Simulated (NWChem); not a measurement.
**C2H6GeOS (SMILES C[O][Ge][S]C): levels of theory compared**

We compute a comparison of 3 runs (HF/STO-3G, HF/3-21G, B3LYP/6-31G*) of C2H6GeOS. 

Program for the calculation: NWChem 7.3.0.

### Step 1. The molecule

The species is C2H6GeOS (11 atoms), meant as a singlet with charge 0. As SMILES, `C[O][Ge][S]C`. The coordinates come from a PBE0-D4/def2-TZVP relaxation. This is one conformer, not always the lowest.

Bond lengths: C1–O2 1.408 Å, O2–Ge3 1.795 Å, Ge3–S4 2.227 Å, S4–C5 1.812 Å, C1–H6 1.094 Å, C1–H7 1.098 Å, C1–H8 1.094 Å, C5–H9 1.089 Å, C5–H10 1.090 Å, C5–H11 1.088 Å. Some angles: C1–O2–Ge3 120.7°, O2–Ge3–S4 97.9°, Ge3–S4–C5 107.5°, O2–C1–H6 109.6°, O2–C1–H7 112.8°, O2–C1–H8 109.6°, S4–C5–H9 108.5°, S4–C5–H10 108.5°, S4–C5–H11 110.3°, H6–C1–H7 108.1°.

### Step 2. Energy and gradient at HF/STO-3G (run 1)

Contents of input.nw:

```
start input
title "C2H6GeOS"
memory stack 880 mb heap 220 mb global 1100 mb

geometry units angstrom noautosym nocenter noautoz
C     -1.877900     0.941200    -0.549000
O     -0.623900     0.494300    -0.089800
Ge     0.381500     1.528700     0.978400
S      2.105100     0.139600     1.218400
C      1.735600    -1.356800     0.264900
H     -1.881000     0.967700    -1.642800
H     -2.131900     1.944500    -0.182000
H     -2.658500     0.249600    -0.218100
H      1.727300    -2.207900     0.945000
H      2.520200    -1.495800    -0.478200
H      0.769000    -1.262200    -0.225900
end

basis spherical bse
C library STO-3G
O library STO-3G
Ge library STO-3G
S library STO-3G
H library STO-3G
end

scf
singlet
rhf
thresh 1e-08
maxiter 80
print low
end

task scf gradient
```

Command:

```console
$ nwchem input.nw > input.out
```

What it wrote:

```text
[...]
  functions       =    48
[...]
  wavefunction    = RHF
[...]
         Total SCF energy =  -2597.096460480225
      One-electron energy =  -4511.351948548670
      Two-electron energy =   1476.880941555488
 Nuclear repulsion energy =    437.374546512958
        Time for solution =      5.2s
[...]
                         RHF ENERGY GRADIENTS
    atom               coordinates                        gradient
                 x          y          z           x          y          z
   1 C      -3.548716   1.778610  -1.037460    0.003651  -0.010355  -0.003229
   2 O      -1.179000   0.934092  -0.169697   -0.051653  -0.015863  -0.036122
   3 Ge      0.720930   2.888824   1.848908    0.012598   0.041487   0.027729
   4 S       3.978062   0.263806   2.302442    0.021880  -0.013353   0.005216
   5 C       3.279808  -2.563980   0.500588   -0.001336  -0.013734  -0.007602
   6 H      -3.554575   1.828688  -3.104442    0.003469  -0.000490   0.001793
   7 H      -4.028707   3.674572  -0.343930    0.003822   0.002455   0.003314
   8 H      -5.023837   0.471676  -0.412149    0.003564  -0.000414   0.001607
   9 H       3.264124  -4.172326   1.785791    0.001374   0.000800   0.006571
  10 H       4.762487  -2.826652  -0.903667    0.005298   0.004250  -0.000403
  11 H       1.453199  -2.385212  -0.426889   -0.002666   0.005216   0.001127
[...]
```

Wall time 7.5 s (1 thread of AMD EPYC 9R45 (Zen 5), shared host); peak memory 0.1 GiB.

### Step 3. Energy and forces at HF/3-21G (run 2)

Contents of c2h6geos.nw:

```
start c2h6geos
title "C2H6GeOS"
memory total 2200 mb
geometry noautosym nocenter noautoz
C     -1.877900     0.941200    -0.549000
O     -0.623900     0.494300    -0.089800
Ge     0.381500     1.528700     0.978400
S      2.105100     0.139600     1.218400
C      1.735600    -1.356800     0.264900
H     -1.881000     0.967700    -1.642800
H     -2.131900     1.944500    -0.182000
H     -2.658500     0.249600    -0.218100
H      1.727300    -2.207900     0.945000
H      2.520200    -1.495800    -0.478200
H      0.769000    -1.262200    -0.225900
end
basis spherical bse
C library 3-21G
O library 3-21G
Ge library 3-21G
S library 3-21G
H library 3-21G
end
scf
thresh 1e-08
maxiter 80
end
task scf gradient
```

Command:

```console
$ nwchem c2h6geos.nw > c2h6geos.out
```

What it wrote:

```text
[...]
  functions       =    74
[...]
  wavefunction    = RHF
[...]
         Total SCF energy =  -2614.192472084689
      One-electron energy =  -4512.131267259317
      Two-electron energy =   1460.564248661670
 Nuclear repulsion energy =    437.374546512958
        Time for solution =      5.5s
[...]
                         RHF ENERGY GRADIENTS
    atom               coordinates                        gradient
                 x          y          z           x          y          z
   1 C      -3.548716   1.778610  -1.037460    0.025148  -0.000281   0.013563
   2 O      -1.179000   0.934092  -0.169697   -0.032967  -0.019295  -0.027644
   3 Ge      0.720930   2.888824   1.848908    0.025727   0.004770   0.016403
   4 S       3.978062   0.263806   2.302442   -0.019316  -0.013288  -0.017216
   5 C       3.279808  -2.563980   0.500588    0.005804   0.034128   0.020424
   6 H      -3.554575   1.828688  -3.104442    0.001633  -0.000320  -0.007683
   7 H      -4.028707   3.674572  -0.343930   -0.000230   0.006365   0.003075
   8 H      -5.023837   0.471676  -0.412149   -0.004292  -0.005802   0.003163
   9 H       3.264124  -4.172326   1.785791   -0.000167  -0.005719   0.005178
  10 H       4.762487  -2.826652  -0.903667    0.005683  -0.000496  -0.005264
  11 H       1.453199  -2.385212  -0.426889   -0.007022  -0.000063  -0.003998
[...]
```

It took 8.1 s on 1 thread of AMD EPYC 9R45 (Zen 5), shared host; peak memory 0.1 GiB.

### Step 4. Energy and forces at B3LYP/6-31G(d) (Cartesian functions) (run 3)

Contents of c2h6geos.xyz:

```xyz
11
C2H6GeOS
C     -1.877900     0.941200    -0.549000
O     -0.623900     0.494300    -0.089800
Ge     0.381500     1.528700     0.978400
S      2.105100     0.139600     1.218400
C      1.735600    -1.356800     0.264900
H     -1.881000     0.967700    -1.642800
H     -2.131900     1.944500    -0.182000
H     -2.658500     0.249600    -0.218100
H      1.727300    -2.207900     0.945000
H      2.520200    -1.495800    -0.478200
H      0.769000    -1.262200    -0.225900
```

Contents of c2h6geos.nw:

```
start c2h6geos
title "C2H6GeOS"
memory 2200 mb

geometry units angstroms noautosym nocenter noautoz
 load c2h6geos.xyz
end

basis "ao basis"
 * library 6-31G*
end

dft
 xc b3lyp
 grid fine
 convergence energy 1e-08
 iterations 100
 mulliken
 noprint "final vectors analysis"
end

task dft gradient
```

Command:

```console
$ nwchem c2h6geos.nw > c2h6geos.out
```

What it wrote:

```text
[...]
          Wavefunction type:  closed shell.
          No. of atoms     :    11
          No. of electrons :    74
[...]
          Charge           :     0
          Spin multiplicity:     1
[...]
          AO basis - number of functions:   111
[...]
              XC Information
              --------------
                         B3LYP Method XC Potential
                     Hartree-Fock (Exact) Exchange  0.200
                        Slater Exchange Functional  0.800 local
                    Becke 1988 Exchange Functional  0.720 non-local
              Lee-Yang-Parr Correlation Functional  0.810
                  VWN I RPA Correlation Functional  0.190 local
[...]
 d= 0,ls=0.0,diis     1  -2629.9543185948 -3.07D+03  1.47D-02  1.60D+00     3.4
[...]
 d= 0,ls=0.0,diis    12  -2630.0455669327 -4.16D-10  2.71D-07  7.21D-10    29.9
         Total DFT energy =    -2630.045566932713
      One electron energy =    -4526.066890795594
           Coulomb energy =     1585.102129265573
    Exchange-Corr. energy =     -126.455351915650
 Nuclear repulsion energy =      437.374546512958
[...]
  wavefunction    = closed shell
                         DFT ENERGY GRADIENTS
    atom               coordinates                        gradient
                 x          y          z           x          y          z
   1 C      -3.548716   1.778610  -1.037460    0.005600  -0.002165   0.001961
   2 O      -1.179000   0.934092  -0.169697   -0.000956   0.008268   0.003637
   3 Ge      0.720930   2.888824   1.848908    0.000753  -0.012669  -0.005967
   4 S       3.978062   0.263806   2.302442   -0.009977  -0.004025  -0.007462
   5 C       3.279808  -2.563980   0.500588    0.001473   0.006675   0.004215
   6 H      -3.554575   1.828688  -3.104442    0.000217  -0.000005   0.002142
   7 H      -4.028707   3.674572  -0.343930    0.000832  -0.001560  -0.000338
   8 H      -5.023837   0.471676  -0.412149    0.001636   0.001297  -0.000468
   9 H       3.264124  -4.172326   1.785791    0.000156   0.002262  -0.000602
  10 H       4.762487  -2.826652  -0.903667   -0.001105   0.001092   0.001708
  11 H       1.453199  -2.385212  -0.426889    0.001371   0.000831   0.001174
[...]
```

Run time: 43 s. Hardware: 1 thread of AMD EPYC 9R45 (Zen 5), shared host; peak memory 0.13 GiB.

### Step 5. The series

```csv
run,level,Cartesian functions,iteration cap,energy (Eh),largest force (eV/Å),wall time
1,HF/STO-3G,no,80,-2597.096460,3.342,7.5 s
2,HF/3-21G,no,80,-2614.192472,2.425,8.1 s
3,B3LYP/6-31G* (Cartesian functions),yes,100,-2630.045567,0.721,43 s
```

### Step 6. Summary of results

```
                       quantity           value
            run 3: total energy  -2630.04557 Eh
           run 3: dipole moment          2.08 D
run 3: largest force on an atom      0.721 eV/Å
```

In run 1 the basis is minimal, so the values are rough. All runs together took 59 s, the longest 43 s.
